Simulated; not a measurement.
# Li+ + ClCl (LiCl2+): an exchange reaction of three atoms

A grid of calculations on Li+ + ClCl (the system Li + Cl₂), charge +1, to see where the energy is lowest and how it rises around there.

Program: an electronic-structure code. Level of theory: RKS PBE0-D4/def2-SVPD. These are calculated values, not measurements.

### 1 Reference: Li+ by itself

Contents of input.yaml:

```yaml
crystal:
  periodic: [false, false, false]
  atoms:
    - { symbol: Li, position_ang: [0.0, 0.0, 0.0] }
total_charge: 1
basis:
  gaussian: { orbitals: def2-SVPD }
hamiltonian:
  xc: pbe0
```

The run is started by

```console
$ dft run input.yaml --threads 1 --pin off --max-ram 2560MiB --backend cpu --events-out ev --progress --plain --runs-dir out
```

The program printed:

```text
Warning: RAYON_NUM_THREADS=1 ignored (pool sized by the plan → 1); use --threads N
Engine: dft, aarch64-unknown-linux-gnu
Functional definition: PBE0
  parameter a = 0.25
  parameter kappa = 0.804
  parameter beta = 0.06672455060314922
  exchange = (1 - a)*pbe_x(kappa = kappa, mu = beta*pi^2/3) + a*exact_x
  correlation = pbe_c(beta = beta)
50 factors; integrals over basis functions are off by at most 2.4e-5 eV
mean field evaluation 1: about -197.5067 eV, gradient 1.5e-2 eV
mean field evaluation 2: about -197.5067 eV, gradient 1.5e-2 eV
mean field evaluation 4: about -197.5067 eV, gradient 2.7e-4 eV
mean field -197.50672058 eV, -7.2582381065 hartree, gradient 9.6e-7 eV, S^2 0.000000; 0 other end points of the search recorded, 0 dependent functions left out
reference -197.50673395 eV, -7.2582385978 hartree; 1, 1 occupied and 11, 11 virtual orbitals, 50 factors
Total energy: -197.50673395 eV, -7.2582385978 hartree
```

Wall time 0.13 s (1 thread of Arm Neoverse V1, shared host); peak memory 0.059 GiB.

### 2 Reference: Cl2 by itself

Contents of input.yaml:

```yaml
crystal:
  periodic: [false, false, false]
  atoms:
    - { symbol: Cl, position_ang: [0.0, 0.0, 0.0] }
    - { symbol: Cl, position_ang: [2.04, 0.0, 0.0] }
basis:
  gaussian: { orbitals: def2-SVPD }
hamiltonian:
  xc: pbe0
  dispersion: d4
output:
  forces: true
relax:
  f_tol: 0.003
  max_steps: 120
```

The run is started by

```console
$ dft run input.yaml --threads 1 --pin off --max-ram 2560MiB --backend cpu --events-out ev --progress --plain --runs-dir out
```

The program printed, cut to the lines that bear on the results:

```text
Warning: RAYON_NUM_THREADS=1 ignored (pool sized by the plan → 1); use --threads N
[...]
[... 1 set-up line as earlier in the session ...]
[...]
529 factors; integrals over basis functions are off by at most 1.3e-4 eV
[...]
mean field -25028.34625836 eV, -919.7747601724 hartree, gradient 2.7e-5 eV, S^2 0.000000; 0 other end points of the search recorded, 0 dependent functions left out
[...]
reference -25028.34629120 eV, -919.7747613790 hartree; 17, 17 occupied and 37, 37 virtual orbitals, 529 factors
relax step   1: F+E_penalty+E_count = -25028.37120685 eV  Δ(F+E_penalty+E_count) = +0.000e0 eV  max|allowed force component| = 1.910e-1 eV/Å  Δτ_max = 0.0000 Å  (22 SCF iters, accepted)
[...]
relax step   2: F+E_penalty+E_count = -25028.37226848 eV  Δ(F+E_penalty+E_count) = -1.062e-3 eV  max|allowed force component| = 4.098e-3 eV/Å  Δτ_max = 0.0054 Å  (27 SCF iters, accepted)
[...]
relax step   3: F+E_penalty+E_count = -25028.37226895 eV  Δ(F+E_penalty+E_count) = -4.727e-7 eV  max|allowed force component| = 5.338e-5 eV/Å  Δτ_max = 0.0001 Å  (17 SCF iters, accepted)
529 factors; integrals over basis functions are off by at most 1.4e-4 eV
[...]
mean field -25028.34731127 eV, -919.7747988662 hartree, gradient 2.2e-5 eV, S^2 0.000000; 1 other end points of the search recorded, 0 dependent functions left out
[...]
reference -25028.34734406 eV, -919.7748000712 hartree; 17, 17 occupied and 37, 37 virtual orbitals, 529 factors
Total energy: -25028.37230174 eV, -919.7757172490 hartree
Atom 0 at     0.005515    -0.000000     0.000000 Å, force    -0.000053    -0.000000    -0.000000 eV/Å
Atom 1 at     2.034485     0.000000    -0.000000 Å, force     0.000053     0.000000     0.000000 eV/Å
Dipole moment:     0.000000     0.000000    -0.000000 e Å
```

It took 3.2 s on 1 thread of Arm Neoverse V1, shared host; peak memory 0.095 GiB.

Relaxation path:

```tsv
step	energy from step 1 (eV)	largest force component (eV/Å)
1	0.0000	0.1910
2	-0.0011	0.0041
3	-0.0011	0.0001
```

The bond:

```tsv
bond	before (Å)	after (Å)	change (Å)
Cl1–Cl2	2.040	2.029	-0.011
```

### 3 Setting up the map

The axes are (1) distance Li1–Cl2: 17 values from 1.840 to 3.840 Å; (2) distance Cl2–Cl3: 17 values from 1.632 to 3.632 Å.

Nothing else is relaxed (the angle Li1–Cl2–Cl3 is fixed at 120 degrees). Energies count from Li with charge +1 far from the relaxed ClCl (each part in its own basis).

Below, 3 of the grid's runs; all are launched alike.

### 4 Grid point distance Li1–Cl2 = 2.399 Å, distance Cl2–Cl3 = 2.073 Å

Contents of input.yaml:

```yaml
crystal:
  periodic: [false, false, false]
  atoms:
    - { symbol: Li, position_ang: [-2.399, 0.0, 0.0] }
    - { symbol: Cl, position_ang: [0.0, 0.0, 0.0] }
    - { symbol: Cl, position_ang: [1.0365, 1.795271, 0.0] }
total_charge: 1
basis:
  gaussian: { orbitals: def2-SVPD }
hamiltonian:
  xc: pbe0
  dispersion: d4
output:
  forces: true
```

The run is started by

```console
$ dft run input.yaml --threads 1 --pin off --max-ram 2560MiB --backend cpu --events-out ev --progress --plain --runs-dir out
```

The program printed, cut to the lines that bear on the results:

```text
Warning: RAYON_NUM_THREADS=1 ignored (pool sized by the plan → 1); use --threads N
[...]
[... 1 set-up line as earlier in the session ...]
[...]
657 factors; integrals over basis functions are off by at most 7.0e-4 eV
[...]
mean field -25226.33855490 eV, -927.0508428660 hartree, gradient 8.3e-5 eV, S^2 0.000000; 0 other end points of the search recorded, 0 dependent functions left out
[...]
reference -25226.33859863 eV, -927.0508444733 hartree; 18, 18 occupied and 48, 48 virtual orbitals, 657 factors
Total energy: -25226.37833626 eV, -927.0523048042 hartree
Atom 0 at    -2.399000     0.000000     0.000000 Å, force     0.034517     0.180551     0.000000 eV/Å
Atom 1 at     0.000000     0.000000     0.000000 Å, force     0.473215     0.280966     0.000000 eV/Å
Atom 2 at     1.036500     1.795271     0.000000 Å, force    -0.507732    -0.461517     0.000000 eV/Å
Dipole moment:    -2.159676    -0.587406    -0.000000 e Å
```

Run time: 1.7 s. Hardware: 1 thread of Arm Neoverse V1, shared host; peak memory 0.11 GiB.

That is −48 kJ/mol from the zero.

### 5 The run at distance Li1–Cl2 = 3.367 Å, distance Cl2–Cl3 = 1.686 Å

Contents of input.yaml:

```yaml
crystal:
  periodic: [false, false, false]
  atoms:
    - { symbol: Li, position_ang: [-3.367, 0.0, 0.0] }
    - { symbol: Cl, position_ang: [0.0, 0.0, 0.0] }
    - { symbol: Cl, position_ang: [0.843, 1.460119, 0.0] }
total_charge: 1
basis:
  gaussian: { orbitals: def2-SVPD }
hamiltonian:
  xc: pbe0
  dispersion: d4
output:
  forces: true
```

The run is started by

```console
$ dft run input.yaml --threads 1 --pin off --max-ram 2560MiB --backend cpu --events-out ev --progress --plain --runs-dir out
```

The program printed, cut to the lines that bear on the results:

```text
Warning: RAYON_NUM_THREADS=1 ignored (pool sized by the plan → 1); use --threads N
[...]
[... 1 set-up line as earlier in the session ...]
[...]
661 factors; integrals over basis functions are off by at most 5.3e-4 eV
[...]
mean field -25224.15372413 eV, -926.9705518165 hartree, gradient 6.1e-5 eV, S^2 0.000000; 0 other end points of the search recorded, 0 dependent functions left out
[...]
reference -25224.15376624 eV, -926.9705533638 hartree; 18, 18 occupied and 48, 48 virtual orbitals, 661 factors
Total energy: -25224.22338698 eV, -926.9731118790 hartree
Atom 0 at    -3.367000     0.000000     0.000000 Å, force     0.277237     0.038488    -0.000000 eV/Å
Atom 1 at     0.000000     0.000000     0.000000 Å, force    -7.720963   -13.085124    -0.000000 eV/Å
Atom 2 at     0.843000     1.460119     0.000000 Å, force     7.443726    13.046636     0.000000 eV/Å
Dipole moment:    -3.156000    -0.567792    -0.000000 e Å
```

It took 1.6 s on 1 thread of Arm Neoverse V1, shared host; peak memory 0.11 GiB.

Energy on the map's scale: 160 kJ/mol.

### 6 The run at distance Li1–Cl2 = 3.840 Å, distance Cl2–Cl3 = 2.718 Å

Contents of input.yaml:

```yaml
crystal:
  periodic: [false, false, false]
  atoms:
    - { symbol: Li, position_ang: [-3.84, 0.0, 0.0] }
    - { symbol: Cl, position_ang: [0.0, 0.0, 0.0] }
    - { symbol: Cl, position_ang: [1.359, 2.353857, 0.0] }
total_charge: 1
basis:
  gaussian: { orbitals: def2-SVPD }
hamiltonian:
  xc: pbe0
  dispersion: d4
output:
  forces: true
```

The run is started by

```console
$ dft run input.yaml --threads 1 --pin off --max-ram 2560MiB --backend cpu --events-out ev --progress --plain --runs-dir out
```

The program printed, cut to the lines that bear on the results:

```text
Warning: RAYON_NUM_THREADS=1 ignored (pool sized by the plan → 1); use --threads N
[...]
[... 1 set-up line as earlier in the session ...]
[...]
657 factors; integrals over basis functions are off by at most 4.7e-4 eV
[...]
mean field -25224.27750096 eV, -926.9751005311 hartree, gradient 2.6e-5 eV, S^2 0.000000; 0 other end points of the search recorded, 0 dependent functions left out
[...]
reference -25224.27754216 eV, -926.9751020450 hartree; 18, 18 occupied and 48, 48 virtual orbitals, 657 factors
Total energy: -25224.32773964 eV, -926.9769467684 hartree
Atom 0 at    -3.840000     0.000000     0.000000 Å, force     0.176463     0.045533    -0.000000 eV/Å
Atom 1 at     0.000000     0.000000     0.000000 Å, force     1.396660     2.550534    -0.000000 eV/Å
Atom 2 at     1.359000     2.353857     0.000000 Å, force    -1.573123    -2.596067     0.000000 eV/Å
Dipole moment:    -3.823520    -0.872428     0.000000 e Å
```

Wall time 1.9 s (1 thread of Arm Neoverse V1, shared host); peak memory 0.11 GiB.

Energy on the map's scale: 150 kJ/mol.

### 7 All points together

289 points were computed. Energies in kJ/mol, from Li with charge +1 far from the relaxed ClCl (each part in its own basis); the table lists every other line.

| distance Cl2–Cl3 (Å) ↓, distance Li1–Cl2 (Å) → | 1.840 | 1.974 | 2.170 | 2.399 | 2.652 | 2.926 | 3.216 | 3.521 | 3.840 |
| --- | --- | --- | --- | --- | --- | --- | --- | --- | --- |
| 3.632 | 343 | 302 | 279 | 277 | 287 | 300 | 312 | 323 | 331 |
| 3.313 | 306 | 265 | 241 | 238 | 247 | 258 | 270 | 280 | 288 |
| 3.008 | 252 | 211 | 185 | 182 | 190 | 200 | 211 | 220 | 227 |
| 2.718 | 182 | 140 | 114 | 109 | 116 | 125 | 135 | 143 | 150 |
| 2.444 | 106 | 63 | 36 | 30 | 36 | 44 | 53 | 61 | 67 |
| 2.191 | 45 | 2 | −26 | −33 | −28 | −21 | −12 | −4 | 2 |
| 1.962 | 35 | −9 | −38 | −45 | −40 | −34 | −25 | −17 | −11 |
| 1.766 | 125 | 81 | 51 | 44 | 48 | 55 | 63 | 71 | 78 |
| 1.632 | 309 | 265 | 235 | 227 | 231 | 238 | 247 | 255 | 262 |

The largest force on an atom (eV/Å) at each point:

```
distance Cl2–Cl3 (Å) ↓, distance Li1–Cl2 (Å) →  1.840  1.974  2.170  2.399  2.652  2.926  3.216  3.521  3.840
                                         3.632    4.8    2.8    1.3    1.0    1.0    1.1    1.1    1.1    1.1
                                         3.313    5.2    3.2    1.8    1.6    1.6    1.6    1.7    1.7    1.7
                                         3.008    5.7    3.9    2.5    2.3    2.3    2.4    2.4    2.4    2.4
                                         2.718    6.2    4.4    3.1    2.9    2.9    3.0    3.0    3.0    3.0
                                         2.444    6.4    4.5    3.2    3.0    3.0    3.0    3.1    3.1    3.1
                                         2.191    5.7    3.7    2.3    1.9    1.9    2.0    2.0    2.0    2.0
                                         1.962    4.5    2.5    1.6    1.6    1.7    1.6    1.6    1.5    1.5
                                         1.766    9.2    9.2    9.2    9.3    9.4    9.4    9.4    9.3    9.3
                                         1.632   20.4   20.3   20.3   20.3   20.5   20.5   20.5   20.5   20.5
```

### 8 Outcome

| quantity | value |
| --- | --- |
| lowest point | distance Li1–Cl2 = 2.399 Å, distance Cl2–Cl3 = 2.073 Å, −48 kJ/mol |
| highest computed point | distance Li1–Cl2 = 1.840 Å, distance Cl2–Cl3 = 3.632 Å, 391 kJ/mol above the lowest |
| largest force on an atom (eV/Å) | 0.7 at distance Li1–Cl2 = 2.399 Å, distance Cl2–Cl3 = 2.073 Å to 20.5 at distance Li1–Cl2 = 3.216 Å, distance Cl2–Cl3 = 1.632 Å; 0.7 at the lowest point |
| time for the whole task | 12 min on 1 thread, shared host |

In words: The lowest computed point is at distance Li1–Cl2 = 2.399 Å, distance Cl2–Cl3 = 2.073 Å, −48 kJ/mol from Li with charge +1 far from the relaxed ClCl (each part in its own basis). No other kind of well shows on this grid. The highest computed point, distance Li1–Cl2 = 1.840 Å, distance Cl2–Cl3 = 3.632 Å, lies 391 kJ/mol above the lowest. Round the minimum the two coordinates are nearly uncoupled. The reference is spin-restricted, so regions with a bond pulled apart lie too high.
